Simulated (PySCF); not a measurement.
# FH6NSi2: core binding energies at several levels of theory, part 2 of 3

PySCF 2.14.0. Atoms count from 0.

## 6. X-ray photoelectron lines: PBE, X2C

The job: settings as JSON, then the geometry in Å.

```
{"job": {"kind": "xps", "xc": "PBE"}, "charge": 0, "multiplicity": 1}
N     -1.662826     0.273623    -0.504408
Si    -0.518279    -0.493820     0.557096
Si     1.581596     0.181481    -0.236881
F      2.772054    -0.267677     0.789627
H     -2.596738    -0.114146    -0.585582
H     -1.699199     1.286654    -0.543149
H     -0.633557    -0.170392     2.021156
H     -0.702926    -1.969963     0.415547
H      1.629755     1.671840    -0.364094
H      1.880918    -0.417665    -1.571394
```

With the program's defaults for keys left out, this is: delta-SCF UKS PBE, pcX-2 on the ionised atom, pcseg-1 elsewhere, spin-free X2C.

The program printed:

```text
ground state, core basis on atom 0 (N), 125 functions
  cycle   1  E = -737.88993545  |g| = 6.78e-01
  cycle   2  E = -737.56556389  |g| = 1.45e+00
  cycle   3  E = -737.97871555  |g| = 6.95e-02
  cycle   4  E = -737.97974094  |g| = 4.47e-02
  cycle   5  E = -737.98005394  |g| = 1.51e-02
  cycle   6  E = -737.98011107  |g| = 2.16e-03
  cycle   7  E = -737.98011299  |g| = 4.96e-04
  E(ground) = -737.97956617 Eh
hole in N 1s of atom 0
  cycle   1  E = -722.43534692  |g| = 1.88e+00
  cycle   2  E = -720.86740120  |g| = 2.47e+00
  cycle   3  E = -722.98119559  |g| = 5.88e-01
  cycle   4  E = -723.02115549  |g| = 5.67e-01
  cycle   5  E = -723.12386389  |g| = 1.26e-01
  cycle   6  E = -723.13047887  |g| = 2.21e-02
  cycle   7  E = -723.13076632  |g| = 5.45e-03
  cycle   8  E = -723.13078463  |g| = 8.91e-04
  cycle   9  E = -723.13078532  |g| = 3.81e-04
  E(ion) = -723.13021125 Eh   <S^2> = 0.7584   hole on atom = 1.000   binding energy = 404.072 eV
ground state, core basis on atom 1 (Si), 136 functions
  cycle   1  E = -738.03527078  |g| = 2.67e-01
  cycle   2  E = -738.03529855  |g| = 4.25e-02
  cycle   3  E = -738.03525211  |g| = 3.65e-02
  cycle   4  E = -738.03546645  |g| = 1.12e-02
  cycle   5  E = -738.03549239  |g| = 2.03e-03
  cycle   6  E = -738.03549376  |g| = 1.51e-04
  E(ground) = -738.03524174 Eh
hole in Si 1s of atom 1
  cycle   1  E = -669.20372886  |g| = 4.42e+00
  cycle   2  E = -669.05897981  |g| = 2.37e+00
  cycle   3  E = -669.75401306  |g| = 9.58e-01
  cycle   4  E = -670.17774649  |g| = 5.08e-01
  cycle   5  E = -670.26831787  |g| = 2.26e-01
  cycle   6  E = -670.29296282  |g| = 1.87e-02
  cycle   7  E = -670.29310863  |g| = 5.26e-03
  cycle   8  E = -670.29312110  |g| = 2.75e-03
  cycle   9  E = -670.29312277  |g| = 8.60e-04
  cycle  10  E = -670.29312493  |g| = 1.40e-04
  E(ion) = -670.29282072 Eh   <S^2> = 0.7514   hole on atom = 1.000   binding energy = 1843.365 eV
hole in Si 2p of atom 1
  cycle   1  E = -733.79201534  |g| = 1.23e+00
  cycle   2  E = -733.51961563  |g| = 1.27e+00
  cycle   3  E = -734.05789739  |g| = 3.54e-01
  cycle   4  E = -734.11092491  |g| = 1.85e-01
  cycle   5  E = -734.12303288  |g| = 5.85e-02
  cycle   6  E = -734.12505386  |g| = 3.62e-03
  cycle   7  E = -734.12505532  |g| = 3.25e-03
  cycle   8  E = -734.12505971  |g| = 7.25e-04
  cycle   9  E = -734.12505927  |g| = 1.08e-04
  E(ion) = -734.12473495 Eh   <S^2> = 0.7517   hole on atom = 1.002   binding energy = 106.410 eV
  2p3/2 = 106.219 eV   2p1/2 = 106.843 eV
ground state, core basis on atom 2 (Si), 136 functions
  cycle   1  E = -738.03814524  |g| = 2.69e-01
  cycle   2  E = -738.03815822  |g| = 5.02e-02
  cycle   3  E = -738.03795865  |g| = 5.33e-02
  cycle   4  E = -738.03844977  |g| = 1.81e-02
  cycle   5  E = -738.03850913  |g| = 1.69e-03
  cycle   6  E = -738.03851097  |g| = 1.40e-04
  E(ground) = -738.03818333 Eh
hole in Si 1s of atom 2
  cycle   1  E = -669.18673061  |g| = 4.41e+00
  cycle   2  E = -667.35121541  |g| = 2.73e+00
  cycle   3  E = -658.41320645  |g| = 3.47e+00
  cycle   4  E = -669.60889278  |g| = 1.22e+00
  cycle   5  E = -670.11544097  |g| = 6.81e-01
  cycle   6  E = -670.26499060  |g| = 9.51e-02
  cycle   7  E = -670.26569789  |g| = 9.76e-02
  cycle   8  E = -670.27014315  |g| = 1.60e-02
  cycle   9  E = -670.27030441  |g| = 2.32e-03
  cycle  10  E = -670.27030736  |g| = 8.50e-04
  cycle  11  E = -670.27030620  |g| = 2.63e-04
  E(ion) = -670.26998173 Eh   <S^2> = 0.7514   hole on atom = 1.000   binding energy = 1844.067 eV
hole in Si 2p of atom 2
  cycle   1  E = -733.77456744  |g| = 1.23e+00
  cycle   2  E = -731.94078735  |g| = 1.76e+00
  cycle   3  E = -733.63580681  |g| = 9.36e-01
  cycle   4  E = -734.06306777  |g| = 2.11e-01
  cycle   5  E = -734.08644813  |g| = 1.86e-01
  cycle   6  E = -734.09829324  |g| = 7.61e-02
  cycle   7  E = -734.10028155  |g| = 1.94e-02
  cycle   8  E = -734.10047961  |g| = 3.01e-03
  cycle   9  E = -734.10048540  |g| = 7.21e-04
  cycle  10  E = -734.10048563  |g| = 1.77e-04
  E(ion) = -734.10017291 Eh   <S^2> = 0.7514   hole on atom = 1.002   binding energy = 107.159 eV
  2p3/2 = 106.881 eV   2p1/2 = 107.509 eV
ground state, core basis on atom 3 (F), 125 functions
  cycle   1  E = -738.01806355  |g| = 1.38e-01
  cycle   2  E = -738.01755809  |g| = 6.92e-02
  cycle   3  E = -738.01709878  |g| = 9.10e-02
  cycle   4  E = -738.01831270  |g| = 7.37e-03
  cycle   5  E = -738.01833067  |g| = 7.73e-04
  cycle   6  E = -738.01832801  |g| = 4.17e-04
  E(ground) = -738.01842163 Eh
hole in F 1s of atom 3
  cycle   1  E = -711.71856302  |g| = 2.62e+00
  cycle   2  E = -710.16832016  |g| = 2.62e+00
  cycle   3  E = -711.92214598  |g| = 1.16e+00
  cycle   4  E = -712.56579208  |g| = 4.02e-01
  cycle   5  E = -712.61842794  |g| = 1.51e-01
  cycle   6  E = -712.62992553  |g| = 3.23e-02
  cycle   7  E = -712.63058453  |g| = 4.04e-03
  cycle   8  E = -712.63059278  |g| = 1.52e-03
  cycle   9  E = -712.63059414  |g| = 3.04e-04
  E(ion) = -712.63085616 Eh   <S^2> = 0.7542   hole on atom = 1.000   binding energy = 690.831 eV
```

Run time: 13 s. Hardware: 1 thread of Arm Neoverse V2, shared host; peak memory 0.51 GiB.

Binding energies by hole, beside the orbital energy of the ground state; the difference holds orbital relaxation and, for a density functional, its self-interaction error:

| hole | stands for | environment | ΔSCF (eV; 2p as the shell's mean) | −ε (eV) | ⟨S²⟩ |
| --- | --- | --- | --- | --- | --- |
| N1s on N0 | N0 | nitrogen bonded to Si, 2 H | 404.07 | 380.6 | 0.758 |
| Si1s on Si1 | Si1 | silicon bonded to N, Si, 2 H | 1843.37 | 1783.7 | 0.751 |
| Si2p on Si1 | Si1 | silicon bonded to N, Si, 2 H | 106.43 | 94.2 | 0.752 |
| Si1s on Si2 | Si2 | silicon bonded to F, Si, 2 H | 1844.07 | 1784.2 | 0.751 |
| Si2p on Si2 | Si2 | silicon bonded to F, Si, 2 H | 107.09 | 94.7 | 0.751 |
| F1s on F3 | F3 | fluorine bonded to Si | 690.83 | 660.0 | 0.754 |

With the spin-orbit splitting: Si1 2p3/2 106.22, 2p1/2 106.84 eV; Si2 2p3/2 106.88, 2p1/2 107.51 eV. The table gives each 2p level as the mean over the whole 2p shell (two parts 2p3/2, one part 2p1/2), which differs a little from the single hole in the log.

## 7. Core-electron binding energies: HF, X2C

Same as in step 6 but for these lines:

```diff
@@ -1,2 +1,2 @@
-{"job": {"kind": "xps", "xc": "PBE"}, "charge": 0, "multiplicity": 1}
+{"job": {"kind": "xps", "xc": "HF"}, "charge": 0, "multiplicity": 1}
 N     -1.662826     0.273623    -0.504408
```

With the program's defaults for keys left out, this is: delta-SCF UKS HF, pcX-2 on the ionised atom, pcseg-1 elsewhere, spin-free X2C.

The program printed:

```text
ground state, core basis on atom 0 (N), 125 functions
  cycle   1  E = -736.40817132  |g| = 5.12e-01
  cycle   2  E = -736.46590955  |g| = 2.82e-01
  cycle   3  E = -736.47976254  |g| = 5.40e-02
  cycle   4  E = -736.48078379  |g| = 8.95e-03
  cycle   5  E = -736.48082619  |g| = 2.41e-03
  cycle   6  E = -736.48082842  |g| = 9.38e-04
  cycle   7  E = -736.48082878  |g| = 2.09e-04
  E(ground) = -736.48082878 Eh
hole in N 1s of atom 0
  cycle   1  E = -720.92168691  |g| = 1.84e+00
  cycle   2  E = -721.35021761  |g| = 9.93e-01
  cycle   3  E = -721.60792768  |g| = 1.03e-01
  cycle   4  E = -721.61158517  |g| = 2.06e-02
  cycle   5  E = -721.61209636  |g| = 1.08e-02
  cycle   6  E = -721.61226888  |g| = 5.24e-03
  cycle   7  E = -721.61230088  |g| = 1.73e-03
  cycle   8  E = -721.61230547  |g| = 4.11e-04
  E(ion) = -721.61230547 Eh   <S^2> = 0.7755   hole on atom = 1.000   binding energy = 404.593 eV
ground state, core basis on atom 1 (Si), 136 functions
  cycle   1  E = -736.53824921  |g| = 7.38e-02
  cycle   2  E = -736.53846887  |g| = 9.38e-03
  cycle   3  E = -736.53848327  |g| = 4.36e-03
  cycle   4  E = -736.53848754  |g| = 8.06e-04
  cycle   5  E = -736.53848785  |g| = 2.05e-04
  E(ground) = -736.53848785 Eh
hole in Si 1s of atom 1
  cycle   1  E = -667.58534053  |g| = 4.32e+00
  cycle   2  E = -668.53191430  |g| = 1.01e+00
  cycle   3  E = -668.63440866  |g| = 9.29e-02
  cycle   4  E = -668.63693166  |g| = 2.74e-02
  cycle   5  E = -668.63726909  |g| = 7.27e-03
  cycle   6  E = -668.63731464  |g| = 2.93e-03
  cycle   7  E = -668.63733004  |g| = 1.53e-03
  cycle   8  E = -668.63733659  |g| = 7.32e-04
  cycle   9  E = -668.63733789  |g| = 3.62e-04
  E(ion) = -668.63733789 Eh   <S^2> = 0.7547   hole on atom = 1.000   binding energy = 1847.684 eV
hole in Si 2p of atom 1
  cycle   1  E = -732.29880770  |g| = 1.21e+00
  cycle   2  E = -732.58733432  |g| = 4.03e-01
  cycle   3  E = -732.61882227  |g| = 3.53e-02
  cycle   4  E = -732.61946557  |g| = 1.69e-02
  cycle   5  E = -732.61965189  |g| = 6.70e-03
  cycle   6  E = -732.61972062  |g| = 3.51e-03
  cycle   7  E = -732.61975122  |g| = 1.56e-03
  cycle   8  E = -732.61975813  |g| = 6.29e-04
  cycle   9  E = -732.61975883  |g| = 2.52e-04
  E(ion) = -732.61975883 Eh   <S^2> = 0.7600   hole on atom = 1.002   binding energy = 106.634 eV
  2p3/2 = 106.445 eV   2p1/2 = 107.039 eV
ground state, core basis on atom 2 (Si), 136 functions
  cycle   1  E = -736.54153899  |g| = 7.67e-02
  cycle   2  E = -736.54186587  |g| = 8.31e-03
  cycle   3  E = -736.54188140  |g| = 2.24e-03
  cycle   4  E = -736.54188291  |g| = 8.81e-04
  cycle   5  E = -736.54188320  |g| = 2.91e-04
  E(ground) = -736.54188320 Eh
hole in Si 1s of atom 2
  cycle   1  E = -667.56633370  |g| = 4.31e+00
  cycle   2  E = -668.51517132  |g| = 1.00e+00
  cycle   3  E = -668.60738322  |g| = 1.12e-01
  cycle   4  E = -668.61025449  |g| = 5.11e-02
  cycle   5  E = -668.61111294  |g| = 6.79e-03
  cycle   6  E = -668.61115848  |g| = 2.60e-03
  cycle   7  E = -668.61117107  |g| = 1.42e-03
  cycle   8  E = -668.61117596  |g| = 7.40e-04
  cycle   9  E = -668.61117724  |g| = 3.05e-04
  E(ion) = -668.61117724 Eh   <S^2> = 0.7544   hole on atom = 1.000   binding energy = 1848.489 eV
hole in Si 2p of atom 2
  cycle   1  E = -732.28139993  |g| = 1.20e+00
  cycle   2  E = -732.56805550  |g| = 3.91e-01
  cycle   3  E = -732.59400894  |g| = 5.46e-02
  cycle   4  E = -732.59495608  |g| = 2.59e-02
  cycle   5  E = -732.59525476  |g| = 6.34e-03
  cycle   6  E = -732.59531578  |g| = 3.11e-03
  cycle   7  E = -732.59533455  |g| = 1.46e-03
  cycle   8  E = -732.59533904  |g| = 6.02e-04
  cycle   9  E = -732.59533958  |g| = 2.02e-04
  E(ion) = -732.59533958 Eh   <S^2> = 0.7569   hole on atom = 1.002   binding energy = 107.391 eV
  2p3/2 = 107.174 eV   2p1/2 = 107.768 eV
ground state, core basis on atom 3 (F), 125 functions
  cycle   1  E = -736.52292481  |g| = 3.89e-02
  cycle   2  E = -736.52302743  |g| = 9.17e-03
  cycle   3  E = -736.52303790  |g| = 4.73e-03
  cycle   4  E = -736.52304106  |g| = 5.74e-04
  cycle   5  E = -736.52304126  |g| = 1.75e-04
  E(ground) = -736.52304126 Eh
hole in F 1s of atom 3
  cycle   1  E = -710.22922131  |g| = 2.56e+00
  cycle   2  E = -710.90634728  |g| = 1.16e+00
  cycle   3  E = -711.12100338  |g| = 7.62e-02
  cycle   4  E = -711.12244603  |g| = 1.65e-02
  cycle   5  E = -711.12262785  |g| = 6.68e-03
  cycle   6  E = -711.12265804  |g| = 2.51e-03
  cycle   7  E = -711.12266201  |g| = 5.80e-04
  cycle   8  E = -711.12266252  |g| = 2.57e-04
  E(ion) = -711.12266252 Eh   <S^2> = 0.7608   hole on atom = 1.000   binding energy = 691.180 eV
```

Run time: 14 s. Hardware: 1 thread of Arm Neoverse V2, shared host; peak memory 0.51 GiB.

The holes in one table. −ε is the ground-state orbital energy:

| hole | stands for | environment | ΔSCF (eV; 2p as the shell's mean) | −ε (eV) | ⟨S²⟩ |
| --- | --- | --- | --- | --- | --- |
| N1s on N0 | N0 | nitrogen bonded to Si, 2 H | 404.59 | 423.4 | 0.775 |
| Si1s on Si1 | Si1 | silicon bonded to N, Si, 2 H | 1847.68 | 1876.3 | 0.755 |
| Si2p on Si1 | Si1 | silicon bonded to N, Si, 2 H | 106.64 | 115.4 | 0.760 |
| Si1s on Si2 | Si2 | silicon bonded to F, Si, 2 H | 1848.49 | 1876.9 | 0.754 |
| Si2p on Si2 | Si2 | silicon bonded to F, Si, 2 H | 107.37 | 115.9 | 0.757 |
| F1s on F3 | F3 | fluorine bonded to Si | 691.18 | 715.5 | 0.761 |

With the spin-orbit splitting: Si1 2p3/2 106.44, 2p1/2 107.04 eV; Si2 2p3/2 107.17, 2p1/2 107.77 eV. The table gives each 2p level as the mean over the whole 2p shell (two parts 2p3/2, one part 2p1/2), which differs a little from the single hole in the log.

## 8. X-ray photoelectron lines: SCAN, X2C

Same as in step 7 but for these lines:

```diff
@@ -1,2 +1,2 @@
-{"job": {"kind": "xps", "xc": "HF"}, "charge": 0, "multiplicity": 1}
+{"job": {"kind": "xps", "basis": "pcX-1"}, "charge": 0, "multiplicity": 1}
 N     -1.662826     0.273623    -0.504408
```

Method: delta-SCF UKS SCAN, pcX-1 on the ionised atom, pcseg-1 elsewhere, spin-free X2C.

The program printed:

```text
ground state, core basis on atom 0 (N), 104 functions
  cycle   1  E = -738.28570936  |g| = 6.44e-01
  cycle   2  E = -738.09610622  |g| = 1.21e+00
  cycle   3  E = -738.36206981  |g| = 6.76e-02
  cycle   4  E = -738.36263373  |g| = 4.70e-02
  cycle   5  E = -738.36302798  |g| = 7.92e-03
  cycle   6  E = -738.36304387  |g| = 2.29e-03
  cycle   7  E = -738.36304539  |g| = 6.32e-04
  cycle   8  E = -738.36304547  |g| = 4.86e-05
  E(ground) = -738.42122702 Eh
hole in N 1s of atom 0
  cycle   1  E = -722.78931034  |g| = 1.85e+00
  cycle   2  E = -722.27700215  |g| = 1.96e+00
  cycle   3  E = -723.43723508  |g| = 3.63e-01
  cycle   4  E = -723.47091176  |g| = 1.70e-01
  cycle   5  E = -723.47966932  |g| = 6.16e-02
  cycle   6  E = -723.48090691  |g| = 8.64e-03
  cycle   7  E = -723.48095417  |g| = 1.82e-03
  cycle   8  E = -723.48095438  |g| = 7.17e-04
  cycle   9  E = -723.48095556  |g| = 2.20e-04
  E(ion) = -723.53858560 Eh   <S^2> = 0.7640   hole on atom = 1.000   binding energy = 404.977 eV
ground state, core basis on atom 1 (Si), 116 functions
  cycle   1  E = -738.45910952  |g| = 1.85e-01
  cycle   2  E = -738.45849992  |g| = 7.18e-02
  cycle   3  E = -738.45808326  |g| = 8.04e-02
  cycle   4  E = -738.45958104  |g| = 6.68e-03
  cycle   5  E = -738.45958450  |g| = 1.92e-03
  cycle   6  E = -738.45958565  |g| = 1.99e-04
  E(ground) = -738.47806902 Eh
hole in Si 1s of atom 1
  cycle   1  E = -669.52442109  |g| = 4.35e+00
  cycle   2  E = -669.74462171  |g| = 2.06e+00
  cycle   3  E = -670.28981391  |g| = 7.14e-01
  cycle   4  E = -670.52870747  |g| = 3.44e-01
  cycle   5  E = -670.57510741  |g| = 1.25e-01
  cycle   6  E = -670.58214066  |g| = 2.01e-02
  cycle   7  E = -670.58226962  |g| = 1.19e-02
  cycle   8  E = -670.58232135  |g| = 4.91e-03
  cycle   9  E = -670.58233185  |g| = 4.42e-04
  E(ion) = -670.60940895 Eh   <S^2> = 0.7522   hole on atom = 1.000   binding energy = 1846.800 eV
hole in Si 2p of atom 1
  cycle   1  E = -734.18060749  |g| = 1.23e+00
  cycle   2  E = -734.09607832  |g| = 1.05e+00
  cycle   3  E = -734.46425879  |g| = 2.70e-01
  cycle   4  E = -734.49648012  |g| = 1.29e-01
  cycle   5  E = -734.50242860  |g| = 3.84e-02
  cycle   6  E = -734.50321572  |g| = 6.24e-03
  cycle   7  E = -734.50322031  |g| = 5.37e-03
  cycle   8  E = -734.50323130  |g| = 3.79e-04
  E(ion) = -734.53344135 Eh   <S^2> = 0.7514   hole on atom = 1.002   binding energy = 107.339 eV
  2p3/2 = 107.112 eV   2p1/2 = 107.732 eV
ground state, core basis on atom 2 (Si), 116 functions
  cycle   1  E = -738.45931397  |g| = 1.85e-01
  cycle   2  E = -738.45917096  |g| = 6.11e-02
  cycle   3  E = -738.45895110  |g| = 7.04e-02
  cycle   4  E = -738.45981338  |g| = 1.07e-02
  cycle   5  E = -738.45983299  |g| = 1.81e-03
  cycle   6  E = -738.45983494  |g| = 9.41e-05
  E(ground) = -738.47815069 Eh
hole in Si 1s of atom 2
  cycle   1  E = -669.50199153  |g| = 4.35e+00
  cycle   2  E = -668.08821842  |g| = 2.42e+00
  cycle   3  E = -658.76426985  |g| = 3.38e+00
  cycle   4  E = -670.01870208  |g| = 1.08e+00
  cycle   5  E = -670.45562976  |g| = 5.41e-01
  cycle   6  E = -670.54813880  |g| = 1.04e-01
  cycle   7  E = -670.55156599  |g| = 7.45e-02
  cycle   8  E = -670.55427749  |g| = 1.43e-02
  cycle   9  E = -670.55439250  |g| = 1.60e-03
  cycle  10  E = -670.55439426  |g| = 5.06e-04
  cycle  11  E = -670.55439378  |g| = 1.90e-04
  E(ion) = -670.58258211 Eh   <S^2> = 0.7523   hole on atom = 1.000   binding energy = 1847.533 eV
hole in Si 2p of atom 2
  cycle   1  E = -734.15913534  |g| = 1.22e+00
  cycle   2  E = -732.61319745  |g| = 1.56e+00
  cycle   3  E = -734.04599759  |g| = 9.00e-01
  cycle   4  E = -734.43592073  |g| = 2.21e-01
  cycle   5  E = -734.46230063  |g| = 1.83e-01
  cycle   6  E = -734.47393882  |g| = 5.82e-02
  cycle   7  E = -734.47510315  |g| = 1.28e-02
  cycle   8  E = -734.47519225  |g| = 2.96e-03
  cycle   9  E = -734.47519796  |g| = 7.41e-04
  cycle  10  E = -734.47519726  |g| = 2.25e-04
  E(ion) = -734.50616423 Eh   <S^2> = 0.7513   hole on atom = 1.002   binding energy = 108.083 eV
  2p3/2 = 107.802 eV   2p1/2 = 108.428 eV
ground state, core basis on atom 3 (F), 104 functions
  cycle   1  E = -738.35957057  |g| = 4.63e-02
  cycle   2  E = -738.35966252  |g| = 2.66e-02
  cycle   3  E = -738.35990437  |g| = 1.11e-02
  cycle   4  E = -738.35992971  |g| = 5.11e-03
  cycle   5  E = -738.35993291  |g| = 5.71e-04
  cycle   6  E = -738.35993267  |g| = 1.59e-04
  E(ground) = -738.42332691 Eh
hole in F 1s of atom 3
  cycle   1  E = -712.03752164  |g| = 2.57e+00
  cycle   2  E = -710.92526758  |g| = 2.36e+00
  cycle   3  E = -712.38636757  |g| = 9.94e-01
  cycle   4  E = -712.87040666  |g| = 3.24e-01
  cycle   5  E = -712.90947658  |g| = 1.07e-01
  cycle   6  E = -712.91529375  |g| = 2.09e-02
  cycle   7  E = -712.91556556  |g| = 3.10e-03
  cycle   8  E = -712.91557256  |g| = 9.77e-04
  cycle   9  E = -712.91557291  |g| = 3.29e-04
  E(ion) = -712.98537453 Eh   <S^2> = 0.7562   hole on atom = 1.000   binding energy = 692.202 eV
```

It took 16 s on 1 thread of Arm Neoverse V2, shared host; peak memory 0.51 GiB.

The holes in one table. −ε is the ground-state orbital energy:

| hole | stands for | environment | ΔSCF (eV; 2p as the shell's mean) | −ε (eV) | ⟨S²⟩ |
| --- | --- | --- | --- | --- | --- |
| N1s on N0 | N0 | nitrogen bonded to Si, 2 H | 404.98 | 385.6 | 0.764 |
| Si1s on Si1 | Si1 | silicon bonded to N, Si, 2 H | 1846.80 | 1793.6 | 0.752 |
| Si2p on Si1 | Si1 | silicon bonded to N, Si, 2 H | 107.32 | 96.5 | 0.751 |
| Si1s on Si2 | Si2 | silicon bonded to F, Si, 2 H | 1847.53 | 1794.2 | 0.752 |
| Si2p on Si2 | Si2 | silicon bonded to F, Si, 2 H | 108.01 | 97.0 | 0.751 |
| F1s on F3 | F3 | fluorine bonded to Si | 692.20 | 665.7 | 0.756 |

With the spin-orbit splitting: Si1 2p3/2 107.11, 2p1/2 107.73 eV; Si2 2p3/2 107.80, 2p1/2 108.43 eV. The table gives each 2p level as the mean over the whole 2p shell (two parts 2p3/2, one part 2p1/2), which differs a little from the single hole in the log.

(Continued in part 3 of 3.)
